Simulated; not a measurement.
# Zr2HC: the cost of one run

Computed with an electronic-structure code (DFT PBE, scalar-relativistic, plane waves, PAW, unless a step's input says otherwise).


## 1. The system as given

Symmetry: R-3m, No. 166, trigonal system. Conventional cell: a = 3.387 Å, b = 3.387 Å, c = 16.036 Å, α = 90.00°, β = 90.00°, γ = 120.00°. Zr (site symmetry 3m) is surrounded by 3 H at 2.37 Å and 3 C at 2.37 Å. H (site symmetry -3m) is surrounded by 6 Zr at 2.37 Å. C (site symmetry -3m) is surrounded by 6 Zr at 2.37 Å.

Structure file:

```cif
data_structure
_symmetry_space_group_name_H-M 'R-3m:H'
_symmetry_Int_Tables_number 166
_cell_length_a 3.3866
_cell_length_b 3.3866
_cell_length_c 16.0357
_cell_angle_alpha 90.000
_cell_angle_beta 90.000
_cell_angle_gamma 120.000
_cell_volume 159.27
loop_
_atom_site_label
_atom_site_type_symbol
_atom_site_symmetry_multiplicity
_atom_site_Wyckoff_symbol
_atom_site_fract_x
_atom_site_fract_y
_atom_site_fract_z
_atom_site_occupancy
Zr1 Zr 6 c 0.00000 0.00000 0.25000 1
H1 H 3 a 0.00000 0.00000 0.00000 1
C1 C 3 b 0.33333 0.66667 0.16667 1
```

This is candidate A: LiRhO2 type (R-3m, No. 166).

(A quick probe on a coarse mesh, which set the mesh and smearing, is not shown.)

## 3. Rough relaxation on the coarse mesh (candidate A)

Input file input.yaml:

```yaml
crystal:
  lattice:
    - [1.6932831374, 0.9776174751, 5.3452437984]
    - [-1.6932831374, 0.9776174751, 5.3452437984]
    - [0.0, -1.9552349503, 5.3452437984]
  atoms:
    - { symbol: Zr, position: [0.25, 0.25, 0.25] }
    - { symbol: Zr, position: [0.75, 0.75, 0.75] }
    - { symbol: H, position: [0.0, 0.0, 0.0] }
    - { symbol: C, position: [0.5, 0.5, 0.5] }
basis:
  ecutwfc: 420
kpoints:
  mp_grid: { grid: [6, 6, 6] }
hamiltonian:
  xc: pbe
scf:
  occupations: { method: gaussian, width: 0.1 }
  lower_state_search: "off"
output:
  forces: true
  stress: true
  eigenvalues: true
relax:
  adjacent_minimum: "off"
  f_tol: 0.04
  max_steps: 70
  cell: { stress_tol: 0.4 }
```

The run is started by

```
$ dft run input.yaml --threads 1 --pin off --max-ram 2560MiB --backend cpu --events-out ev --progress --plain --runs-dir out
```

Q: Estimate wall time and peak memory on 1 thread of Intel Xeon Platinum 8488C (Sapphire Rapids), shared host.

About 8.7 s, with a peak of 0.38 GiB.
